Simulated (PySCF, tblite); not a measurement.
# C₄H₈AlNS: geometry, infrared bands and NMR shifts

What infrared bands and NMR shifts should C₄H₈AlNS (`CC(=S)CC#[N+][AlH3-]`) show?

Programs: tblite 0.8.0 and PySCF 2.14.0, with density-fitted response routines of our own. Each step states its level of theory. These are calculated values for one molecule in the gas phase, unless marked as measured. Atoms are numbered from 0 throughout.

## (1) The starting structure

15 atoms, charge 0, multiplicity 1; geometry from: force field or distance geometry start.

Bonds of the start (Å): C0–C1 1.51, C1–S2 1.42, C1–C3 1.50, C3–C4 1.48, C4–N5 1.16, N5–Al6 1.88, C0–H7 1.11, C0–H8 1.11, C0–H9 1.09, C3–H10 1.11, C3–H11 1.12, Al6–H12 1.60, Al6–H13 1.60, Al6–H14 1.59.

## (2) Geometry optimisation with GFN2-xTB

The job: settings as JSON, then the geometry in Å.

```
{"job": {"kind": "relax", "xc": "GFN2-xTB", "basis": "xTB"}, "charge": 0, "multiplicity": 1}
C     -1.995000    -1.039700    -0.358800
C     -2.009300     0.418000     0.027200
S     -2.950900     1.339900    -0.490700
C     -0.952400     0.827000     1.003500
C      0.394400     0.554400     0.465200
N      1.450800     0.339100     0.035400
Al     3.167800    -0.032800    -0.640700
H     -2.845700    -1.255200    -1.032300
H     -2.135300    -1.653400     0.557200
H     -1.031700    -1.285100    -0.807400
H     -1.086000     1.923400     1.149300
H     -1.024800     0.255200     1.961800
H      3.681600    -1.323900     0.158300
H      4.184700     1.167400    -0.350200
H      3.147100    -0.226500    -2.216800
```

Started as:

```bash
$ OMP_NUM_THREADS=1 python probes_run.py task.json out
```

The driver reads the jobs from task.json and runs them one after another.

Output:

```text
step      E/eV     max force
  0    -538.16961   15.649
  1    -538.97953    7.027
  2    -539.50172    3.887
  3    -539.17717   11.041
  4    -539.77445    2.461
  5    -539.81632    0.708
  6    -539.85192    0.847
  7    -539.88098    0.780
  8    -539.89386    0.353
  9    -539.90041    0.253
 10    -539.90725    0.451
 11    -539.91361    0.441
 12    -539.91901    0.235
 13    -539.92407    0.191
 14    -539.93042    0.420
 15    -539.93766    0.520
 16    -539.94307    0.316
 17    -539.94538    0.097
 18    -539.94646    0.122
 19    -539.94743    0.165
 20    -539.94821    0.110
 21    -539.94879    0.057
 22    -539.94925    0.091
 23    -539.94967    0.119
 24    -539.95004    0.085
 25    -539.95032    0.036
 26    -539.95053    0.044
 27    -539.95073    0.064
 28    -539.95094    0.050
 29    -539.95117    0.045
 30    -539.95145    0.051
 31    -539.95175    0.084
 32    -539.95201    0.073
 33    -539.95220    0.033
 34    -539.95240    0.037
 35    -539.95269    0.082
 36    -539.95306    0.116
 37    -539.95340    0.091
 38    -539.95361    0.032
 39    -539.95377    0.037
 40    -539.95399    0.080
 41    -539.95434    0.115
 42    -539.95480    0.106
 43    -539.95522    0.069
 44    -539.95558    0.069
 45    -539.95595    0.090
 46    -539.95640    0.092
 47    -539.95689    0.059
 48    -539.95727    0.052
 49    -539.95755    0.061
 50    -539.95787    0.081
 51    -539.95836    0.078
 52    -539.95914    0.100
 53    -539.96020    0.111
 54    -539.96139    0.129
 55    -539.96257    0.154
 56    -539.96374    0.122
 57    -539.96508    0.135
 58    -539.96672    0.140
 59    -539.96852    0.161
 60    -539.97009    0.112
 61    -539.97018    0.187
 62    -539.97265    0.120
 63    -539.97418    0.156
 64    -539.97727    0.250
 65    -539.98028    0.348
 66    -539.98393    0.272
 67    -539.98723    0.187
 68    -539.98901    0.154
 69    -539.99120    0.384
 70    -539.99258    0.085
 71    -539.99441    0.080
 72    -539.99698    0.098
 73    -539.99911    0.100
 74    -540.00176    0.117
 75    -540.00351    0.119
 76    -540.00535    0.206
 77    -540.00755    0.166
 78    -540.01005    0.140
 79    -540.01281    0.153
 80    -540.01349    0.152
 81    -540.01449    0.183
 82    -540.01520    0.110
 83    -540.01591    0.071
 84    -540.01655    0.084
 85    -540.01736    0.126
 86    -540.01815    0.120
 87    -540.01869    0.084
 88    -540.01910    0.072
 89    -540.01962    0.086
 90    -540.02044    0.124
 91    -540.02156    0.086
 92    -540.02275    0.091
 93    -540.02383    0.152
 94    -540.02514    0.242
 95    -540.02747    0.278
 96    -540.03022    0.182
 97    -540.03274    0.151
 98    -540.03539    0.228
 99    -540.03924    0.449
100    -540.04342    0.488
101    -540.04814    0.346
102    -540.05059    0.147
103    -540.05178    0.081
104    -540.05304    0.109
105    -540.05524    0.168
106    -540.05707    0.152
107    -540.05832    0.139
108    -540.06033    0.178
109    -540.06213    0.097
110    -540.06508    0.174
111    -540.06666    0.199
112    -540.06780    0.101
113    -540.06892    0.128
114    -540.07010    0.133
115    -540.07150    0.126
116    -540.07308    0.124
117    -540.07440    0.074
118    -540.07539    0.072
119    -540.07613    0.057
120    -540.07658    0.060
121    -540.07693    0.052
122    -540.07727    0.052
123    -540.07758    0.090
124    -540.07790    0.055
125    -540.07834    0.073
126    -540.07914    0.070
127    -540.07999    0.066
128    -540.08077    0.063
129    -540.08134    0.062
130    -540.08189    0.113
131    -540.08260    0.073
132    -540.08371    0.185
133    -540.08514    0.101
134    -540.08665    0.227
135    -540.08756    0.132
136    -540.08906    0.117
137    -540.09049    0.071
138    -540.09183    0.115
139    -540.09282    0.058
140    -540.09337    0.061
141    -540.09372    0.040
142    -540.09394    0.031
143    -540.09416    0.032
144    -540.09435    0.036
145    -540.09457    0.034
146    -540.09479    0.039
147    -540.09497    0.044
148    -540.09508    0.029
149    -540.09514    0.016
150    -540.09518    0.018
151    -540.09521    0.027
152    -540.09523    0.028
153    -540.09527    0.023
154    -540.09532    0.019
155    -540.09540    0.029
156    -540.09547    0.031
157    -540.09555    0.027
158    -540.09565    0.025
159    -540.09577    0.024
160    -540.09590    0.028
161    -540.09604    0.024
162    -540.09615    0.043
163    -540.09628    0.061
164    -540.09645    0.075
165    -540.09671    0.080
166    -540.09704    0.066
167    -540.09738    0.034
168    -540.09762    0.031
169    -540.09774    0.028
170    -540.09779    0.022
171    -540.09783    0.012
172    -540.09784    0.006
```

Along the way: (not every step is listed) (the energy doesn't fall at every step)

```csv
step,energy from step 0 (eV),largest force (eV/Å)
0,0.0000,15.6485
1,-0.8099,7.0268
2,-1.3321,3.8870
3,-1.0076,11.0409
4,-1.6048,2.4607
5,-1.6467,0.7083
6,-1.6823,0.8472
7,-1.7114,0.7799
8,-1.7242,0.3532
23,-1.7801,0.1191
38,-1.7840,0.0317
53,-1.7906,0.1109
68,-1.8194,0.1540
83,-1.8463,0.0706
98,-1.8658,0.2279
113,-1.8993,0.1281
128,-1.9112,0.0634
143,-1.9245,0.0322
158,-1.9260,0.0250
167,-1.9278,0.0343
168,-1.9280,0.0310
169,-1.9281,0.0277
170,-1.9282,0.0218
171,-1.9282,0.0117
172,-1.9282,0.0064
```

Close pairs (by a distance rule), those that changed most:

```csv
bond,before (Å),after (Å),change (Å)
C1–S2,1.416,1.617,+0.202
N5–Al6,1.882,1.999,+0.116
C3–C4,1.476,1.423,-0.053
Al6–H13,1.600,1.553,-0.047
C0–C1,1.508,1.475,-0.033
C1–C3,1.496,1.528,+0.032
Al6–H12,1.603,1.579,-0.024
C3–H11,1.118,1.096,-0.022
```

The final coordinates are the input of the step that follows.

## (3) Vibrational analysis with GFN2-xTB

The job: settings as JSON, then the geometry in Å.

```
{"job": {"kind": "ir", "xc": "GFN2-xTB", "basis": "xTB"}, "charge": 0, "multiplicity": 1}
C     -1.151857    -0.994853    -0.456916
C     -1.726093     0.286418    -0.004966
S     -3.088102     0.935821    -0.587614
C     -0.957753     1.028157     1.087195
C      0.429082     1.024495     0.770199
N      1.525623     0.973255     0.429143
Al     2.540362    -0.325930    -0.701151
H     -1.861984    -1.540889    -1.072466
H     -0.830799    -1.611343     0.382925
H     -0.249617    -0.802692    -1.056649
H     -1.329360     2.052231     1.182678
H     -1.107056     0.513430     2.043410
H      2.160542    -1.603409     0.145366
H      4.006155     0.186608    -0.712172
H      1.636443    -0.113310    -1.987859
```

Output:

```text
mode    cm-1     km/mol
  1      31.9      6.90
  2      56.2      3.50
  3      80.0      3.93
  4     154.3      4.22
  5     183.8      3.24
  6     208.0      2.94
  7     300.3      8.38
  8     333.8      3.45
  9     353.2      3.86
 10     363.7      8.54
 11     380.4     21.73
 12     401.7      4.55
 13     410.5     28.36
 14     529.8      0.81
 15     740.5    496.32
 16     760.4     56.50
 17     781.4    442.00
 18     790.8    520.35
 19     859.9      4.67
 20     965.3     15.34
 21     971.4      7.95
 22    1016.1      6.98
 23    1065.8     16.24
 24    1161.8     79.38
 25    1204.4     26.86
 26    1296.6    187.17
 27    1367.3     55.22
 28    1373.3      9.37
 29    1423.4     10.79
 30    1440.4     13.50
 31    1584.0    364.75
 32    1631.4    224.02
 33    1751.6    377.99
 34    2341.1    427.42
 35    2871.4     74.58
 36    2927.6      3.07
 37    2970.5      3.58
 38    3004.3      3.06
 39    3057.7      7.03
```

Which atoms move in the most intense modes:

```csv
cm⁻¹,km/mol,atoms
740,496.3,"H14 37 %, H12 35 %, H13 17 %"
781,442.0,"H12 54 %, H13 34 %"
791,520.4,"H14 57 %, H13 30 %"
1297,187.2,"C1 56 %, H10 16 %"
1584,364.8,H14 91 %
1631,224.0,H12 92 %
1752,378.0,H13 96 %
2341,427.4,"C4 60 %, N5 39 %"
```

## (4) NMR shieldings: PBE0/pcSseg-1

Same as in step 3 but for these lines:

```diff
@@ -1,2 +1,2 @@
-{"job": {"kind": "ir", "xc": "GFN2-xTB", "basis": "xTB"}, "charge": 0, "multiplicity": 1}
+{"job": {"kind": "nmr", "xc": "PBE0", "basis": "pcSseg-1"}, "charge": 0, "multiplicity": 1}
 C     -1.151857    -0.994853    -0.456916
```

Level: GIAO PBE0/pcSseg-1 NMR shielding, non-relativistic, gas phase.

Output:

```text
coarse grid: 13616 points
cycle   1  E = -851.8682036586  dE =  7.562e-01  |g| = 5.322e-01  |ddm| = 3.579e+00
cycle   2  E = -851.5868422576  dE =  2.814e-01  |g| = 1.248e+00  |ddm| = 1.605e+00
cycle   3  E = -851.9482109675  dE = -3.614e-01  |g| = 1.113e-01  |ddm| = 1.055e+00
cycle   4  E = -851.9508264642  dE = -2.615e-03  |g| = 4.826e-02  |ddm| = 1.317e-01
cycle   5  E = -851.9513260100  dE = -4.995e-04  |g| = 1.302e-02  |ddm| = 3.997e-02
cycle   6  E = -851.9513574639  dE = -3.145e-05  |g| = 6.249e-03  |ddm| = 1.823e-02
cycle   7  E = -851.9513673827  dE = -9.919e-06  |g| = 1.168e-03  |ddm| = 6.671e-03
final grid: 122440 points
cycle   8  E = -851.9931010959  dE = -1.670e-05  |g| = 1.027e-02  |ddm| = 3.378e-02
cycle   9  E = -851.9930181869  dE =  8.291e-05  |g| = 1.999e-02  |ddm| = 3.179e-02
cycle  10  E = -851.9931276598  dE = -1.095e-04  |g| = 2.442e-03  |ddm| = 2.376e-02
cycle  11  E = -851.9931289787  dE = -1.319e-06  |g| = 7.038e-04  |ddm| = 2.135e-03
cycle  12  E = -851.9931290770  dE = -9.823e-08  |g| = 2.066e-04  |ddm| = 5.077e-04
cycle  13  E = -851.9931290863  dE = -9.280e-09  |g| = 3.866e-05  |ddm| = 1.917e-04
cycle  14  E = -851.9931290867  dE = -4.179e-10  |g| = 1.001e-05  |ddm| = 6.649e-05
converged SCF energy = -851.9931290867

GIAO shielding tensors (ppm)
atom      isotropic    diamagn.    paramagn.     s11        s22        s33       span
  0 C      139.970     250.531    -110.560    108.056    135.436    176.419     68.364
  1 C      -65.869     260.619    -326.489   -256.110    -70.625    129.128    385.238
  2 S     -582.935    1055.637   -1638.572  -1833.109   -415.468    499.771   2332.879
  3 C      145.563     251.572    -106.009    123.282    139.000    174.406     51.123
  4 C       52.040     269.666    -217.626    -65.928    -47.752    269.799    335.727
  5 N       10.286     337.244    -326.958   -133.047   -113.908    277.812    410.858
  6 Al     423.908     795.836    -371.928    398.553    425.266    447.904     49.351
  7 H       28.083      29.964      -1.881     24.659     27.892     31.698      7.039
  8 H       28.441      31.243      -2.802     25.827     28.013     31.485      5.658
  9 H       27.048      31.230      -4.182     23.057     25.796     32.291      9.234
 10 H       27.407      28.948      -1.542     23.283     27.524     31.413      8.131
 11 H       27.497      28.538      -1.041     24.689     26.492     31.310      6.620
 12 H       27.190      30.494      -3.304     24.575     27.018     29.977      5.402
 13 H       27.817      29.287      -1.470     24.764     26.007     32.679      7.915
 14 H       27.121      30.313      -3.192     24.172     27.347     29.843      5.670
```

It took 33 s on 1 thread of Arm Neoverse V1, shared host; peak memory 0.78 GiB.

The references, computed at this level on geometries of the same kind, shield at (ppm): ¹H TMS 31.72, ¹³C TMS 186.9, ¹⁵N NH3 267.7, ³³S CS2 504, ²⁷Al AlH4- 490.0. Their shielding less the atom's gives the shift. The references are single molecules in the gas phase, so shifts against H2O, NH3, PH3, H3PO4 or CFCl3 are not on the usual liquid scales and can be off by tens of ppm. Shifts against hydride references such as AlH4− lie on their own scale. Atoms listed in one row are averaged.

```csv
atoms,environment,σ (ppm),δ (ppm)
C1,thiocarbonyl carbon,-65.9,252.8
C4,nitrilium-type carbon,52.0,134.9
C0,methyl carbon,140.0,47.0
C3,sp3 CH2 α to a nitrile,145.6,41.4
"H12, H13, H14",hydrogen on an aluminium bonded to N,27.38,4.34
"H10, H11",hydrogen on an sp3 CH2 α to a nitrile,27.45,4.27
"H7, H8, H9",hydrogen on a methyl carbon,27.86,3.86
S2,thione sulfur,-583,1087
N5,donor nitrogen of a Lewis adduct,10.3,257.4
Al6,"aluminium bonded to N, 3 H",423.9,66.1
```

The run also stored atomic charges by several schemes (e):

```csv
atoms,Mulliken,IAO,Hirshfeld,ESP fit
C0,-0.15,-0.44,-0.12,-0.40
C1,-0.44,-0.02,0.07,0.23
S2,0.02,-0.02,-0.07,-0.17
C3,-0.05,-0.32,-0.04,-0.35
C4,0.31,0.27,0.19,0.49
N5,-0.44,-0.18,-0.09,-0.36
Al6,0.65,0.44,0.30,0.74
```

Mayer bond orders: C0–C1 1.01, C1–S2 1.95, C1–C3 0.94, C3–C4 1.04, C4–N5 2.64, N5–Al6 0.35.

## (5) What came out

| quantity | value |
| --- | --- |
| strongest single infrared mode (GFN2-xTB) | 791 cm⁻¹, 520 km/mol |
| zero-point energy (GFN2-xTB) | 61.7 kcal/mol |
| ¹³C shifts against TMS (PBE0/pcSseg-1) | 252.8, 134.9, 47.0, 41.4 ppm |
| ¹H shifts against TMS (PBE0/pcSseg-1, means over atoms taken as alike) | 4.34, 4.27, 3.86 ppm |
| ³³S shifts against CS2 (PBE0/pcSseg-1) | 1087 ppm |
| ¹⁵N shifts against NH3 (PBE0/pcSseg-1) | 257.4 ppm |
| ²⁷Al shifts against AlH4- (PBE0/pcSseg-1) | 66.1 ppm |

The optimisation took 172 steps and gained 1.928 eV; among the close pairs (by a distance rule), C1–S2 changed most, from 1.416 to 1.617 Å. All 39 modes are real, so the xTB geometry is a minimum. The strongest single mode, at 791 cm⁻¹, moves mainly H14 and H13. GFN2-xTB is a fitted tight-binding method: band positions and strengths are rough. Its intensities can rank the bands wrongly. C1 (thiocarbonyl carbon) lies farthest downfield among carbon, at 252.8 ppm; low-lying n→π* states of the double bond to the heteroatom give a large paramagnetic term (-326 ppm). At PBE0/pcSseg-1: The widest tensor belongs to S2: span 2333 ppm, with a paramagnetic part of -1639 ppm.
